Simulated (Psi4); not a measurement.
# CAM-B3LYP/def2-TZVPP (core potential) run of HfO2 (SMILES [O]=[Hf]=[O])

What is the vertical ionisation energy of HfO2 at CAM-B3LYP/def2-TZVPP (core potential)? 

The calculation is run with Psi4 1.11.

1 further run of the same task is left out (set aside as unsound or not needed).

### 1 The system as given

HfO2: 3 atoms, total charge 0, spin state singlet. SMILES: `[O]=[Hf]=[O]`. The shape comes from GFN2-xTB, which is rough for such elements, and wasn't checked as a minimum.

Bond lengths: O1–Hf2 1.784 Å, Hf2–O3 1.784 Å. Angles: O1–Hf2–O3 112.5°.

### 2 Energy and gradient at CAM-B3LYP/def2-TZVPP (core potential)

Input file input.inp:

```
memory 1.6 GB

molecule m {
  O      0.694500     1.285540     0.417580
  Hf     0.334160    -0.459960     0.337050
  O     -1.028660    -0.825580    -0.754630
  symmetry c1
  no_reorient
  no_com
}

set {
  reference rks
  puream true
  e_convergence 1e-09
  d_convergence 1e-08
  scf_type pk
  dft_radial_points 99
  dft_spherical_points 590
}

gradient('cam-b3lyp/def2-TZVPP')
```

Launch:

```
psi4 -i input.inp -o input.out -n 1
```

input.out:

```text
[...]
    !!!  WARNING: ECP capability is in beta. Please check occupations closely.  !!!
[...]
  Running in c1 symmetry.
[...]
  Nuclear repulsion =   68.366085888964847
[...]
  Multiplicity = 1
[...]
  Nalpha       = 14
  Nbeta        = 14
[...]
    Number of basis functions: 118
[...]
   @RKS iter   1:  -197.58136539995533   -2.58775e-01   1.24070e-02 DIIS/ADIIS
[...]
   @RKS iter  14:  -198.45766190291667   -3.26281e-11   6.80172e-09 DIIS
[...]
    Orbital Energies [Eh]
    ---------------------
    Doubly Occupied:
       1A    -19.128894     2A    -19.128877     3A     -2.547919
       4A     -1.404490     5A     -1.398619     6A     -1.394077
       7A     -0.906453     8A     -0.882321     9A     -0.381590
      10A     -0.363635    11A     -0.360761    12A     -0.341163
      13A     -0.334341    14A     -0.300210
[...]
  @RKS Final Energy:  -198.45766190291667
   => Energetics <=
    Nuclear Repulsion Energy =             68.3660858889648466
    One-Electron Energy =                -424.5533040776489315
    Two-Electron Energy =                 174.4827904309678104
    DFT Exchange-Correlation Energy =     -16.7532341452004054
    Empirical Dispersion Energy =           0.0000000000000000
    VV10 Nonlocal Energy =                  0.0000000000000000
    Total Energy =                       -198.4576619029166693
[...]
 Multipole Moments:
 ------------------------------------------------------------------------------------
     Multipole            Electronic (a.u.)      Nuclear  (a.u.)        Total (a.u.)
 ------------------------------------------------------------------------------------
 L = 1.  Multiply by 2.5417464519 to convert [e a0] to [Debye]
 Dipole X            :         -0.9034402            2.5258835            1.6224433
 Dipole Y            :          1.2433281           -3.4767937           -2.2334656
 Dipole Z            :         -0.9112245            2.5477288            1.6365043
 Magnitude           :                                                    3.2091801
[...]
  -Total Gradient:
     Atom            X                  Y                   Z
    ------   -----------------  -----------------  -----------------
       1        0.003880785018     0.002363304265     0.002941783131
       2       -0.001838789338     0.002435146970    -0.001842593550
       3       -0.001984383902    -0.004878106967    -0.001041034728
[...]
```

Wall time 38 s (1 thread of Intel Xeon Platinum 8488C (Sapphire Rapids), shared host); peak memory 0.89 GiB.

### 3 The doublet cation at the same level

Input file input.json:

```json
{
 "schema_name": "qcschema_input",
 "schema_version": 1,
 "molecule": {
  "schema_name": "qcschema_molecule",
  "schema_version": 2,
  "symbols": ["O", "Hf", "O"],
  "geometry": [1.31241479, 2.42931852, 0.78911184, 0.63147088, -0.86919843, 0.63693219, -1.94388568, -1.56012009, -1.42604403],
  "molecular_charge": 1,
  "molecular_multiplicity": 2,
  "fix_symmetry": "c1"
 },
 "driver": "gradient",
 "model": {
  "method": "cam-b3lyp",
  "basis": "def2-TZVPP"
 },
 "keywords": {
  "reference": "uks",
  "puream": true,
  "e_convergence": 1e-09,
  "d_convergence": 1e-08,
  "scf_type": "pk",
  "dft_radial_points": 99,
  "dft_spherical_points": 590,
  "maxiter": 200,
  "scf_properties": ["MULLIKEN_CHARGES", "DIPOLE", "WIBERG_LOWDIN_INDICES"]
 }
}
```

Launch:

```
psi4 --qcschema input.json -n 1 --memory 1600MB
```

stdout:

```text
[...]
  Running in c1 symmetry.
[...]
  Nuclear repulsion =   68.366085894076377
[...]
  Multiplicity = 2
[...]
  Nalpha       = 14
  Nbeta        = 13
[...]
    Number of basis functions: 118
[...]
   @UKS iter   1:  -197.61510339059248   -2.47199e-01   8.95955e-03 ADIIS/DIIS
[...]
   @UKS iter  23:  -198.12148786592959   -3.42482e-11   4.78705e-09 DIIS
[...]
   @S^2 Observed:                7.976417745E-01
[...]
    Orbital Energies [Eh]
    ---------------------
    Alpha Occupied:
       1A    -19.455223     2A    -19.455144     3A     -2.828766
       4A     -1.689918     5A     -1.675532     6A     -1.668848
       7A     -1.226585     8A     -1.201288     9A     -0.711822
      10A     -0.660945    11A     -0.656204    12A     -0.645697
      13A     -0.637216    14A     -0.632413
    Alpha Virtual:
      15A     -0.317730    16A     -0.256352    17A     -0.251311
      18A     -0.188960    19A     -0.180951    20A     -0.133022
      21A     -0.117586    22A     -0.077526    23A     -0.018620
      24A     -0.013043    25A      0.016558    26A      0.020549
[...]
  @UKS Final Energy:  -198.12148786592959
   => Energetics <=
    Nuclear Repulsion Energy =             68.3660858940763774
    One-Electron Energy =                -416.4081034638188612
    Two-Electron Energy =                 166.4701991468701294
    DFT Exchange-Correlation Energy =     -16.5496694430572404
    Empirical Dispersion Energy =           0.0000000000000000
    VV10 Nonlocal Energy =                  0.0000000000000000
    Total Energy =                       -198.1214878659295948
[...]
 Multipole Moments:
 ------------------------------------------------------------------------------------
     Multipole            Electronic (a.u.)      Nuclear  (a.u.)        Total (a.u.)
 ------------------------------------------------------------------------------------
 L = 1.  Multiply by 2.5417464519 to convert [e a0] to [Debye]
 Dipole X            :         17.3891575          -15.7697935            1.6193640
 Dipole Y            :        -17.0052115           15.4223567           -1.5828548
 Dipole Z            :          0.0000000            0.0000000            0.0000000
 Magnitude           :                                                    2.2644578
[...]
  Mulliken Charges: (a.u.)
   Center  Symbol    Alpha    Beta     Spin     Total
       1     O     4.43154  3.81589  0.61565 -0.24742
       2    HF     5.13720  5.36782 -0.23062  1.49498
       3     O     4.43126  3.81629  0.61497 -0.24755
   Total alpha = 14.00000, Total beta = 13.00000, Total charge =  1.00000
  Wiberg Bond Indices using Orthogonal Lowdin Orbitals:
  Total Bond Index:
  Irrep: 1 Size: 3 x 3
[...]
  -Total Gradient:
     Atom            X                  Y                   Z
    ------   -----------------  -----------------  -----------------
       1        0.007899398669    -0.002230638580    -0.000000006059
       2       -0.010171842805     0.010009916606     0.000000015691
       3        0.002353886684    -0.007859258845    -0.000000009636
[...]
```

The result, in JSON:

```text
{
 "driver": "gradient",
 "model": {
  "method": "cam-b3lyp",
  "basis": "def2-TZVPP"
 },
 "success": true,
 "return_result": [0.007899398668830646, -0.002230638580245581, -6.0585006584338114e-09, -0.010171842804990033, 0.010009916605591945, 1.5690707731550097e-08, 0.002353886683639783, -0.007859258845196844, -9.635979332891655e-09],
 "properties": {
  "calcinfo_nbasis": 118,
  "calcinfo_nmo": 118,
  "calcinfo_nalpha": 14,
  "calcinfo_nbeta": 13,
  "calcinfo_natom": 3,
  "nuclear_repulsion_energy": 68.36608589407638,
  "return_energy": -198.1214878659296,
  "return_gradient": [0.007899398668830646, -0.002230638580245581, -6.0585006584338114e-09, -0.010171842804990033, 0.010009916605591945, 1.5690707731550097e-08, 0.002353886683639783, -0.007859258845196844, -9.635979332891655e-09],
  "scf_one_electron_energy": -416.40810346381886,
  "scf_two_electron_energy": 166.47019914687013,
  "scf_xc_energy": -16.54966944305724,
  "scf_dipole_moment": [1.61936403213992, -1.5828548177745958, 3.227131119613612e-09],
  "scf_total_energy": -198.1214878659296,
  "scf_total_gradient": [0.007899398668830646, -0.002230638580245581, -6.0585006584338114e-09, -0.010171842804990033, 0.010009916605591945, 1.5690707731550097e-08, 0.002353886683639783, -0.007859258845196844, -9.635979332891655e-09],
  "scf_iterations": 23
 }
}
```

Wall time 57 s (1 thread of Intel Xeon Platinum 8488C (Sapphire Rapids), shared host); peak memory 0.89 GiB.

### 4 Results

Level: CAM-B3LYP/def2-TZVPP (core potential).

| quantity | value |
| --- | --- |
| singlet HfO2: total energy | -198.45766 Eh |
| singlet HfO2: dipole moment | 8.16 D |
| singlet HfO2: HOMO energy | -8.17 eV |
| singlet HfO2: LUMO energy | -2.83 eV |
| singlet HfO2: HOMO–LUMO gap | 5.34 eV |
| singlet HfO2: largest force on an atom | 0.278 eV/Å |
| doublet cation: total energy | -198.12149 Eh |
| doublet cation: HOMO energy (highest over α and β) | -16.18 eV |
| doublet cation: LUMO energy (lowest over α and β) | -10.18 eV |
| doublet cation: ⟨S²⟩ | 0.798 |
| doublet cation: largest force on an atom | 0.734 eV/Å |
| vertical ionisation energy (to the doublet cation) | 9.148 eV |

The vertical ionisation energy comes to 9.15 eV (211 kcal/mol). The largest force (singlet HfO2) is 0.28 eV/Å: the shape isn't a stationary point for this species at this level. −ε(HOMO) before ionisation, 8.17 eV, is 0.98 eV below this ionisation energy.
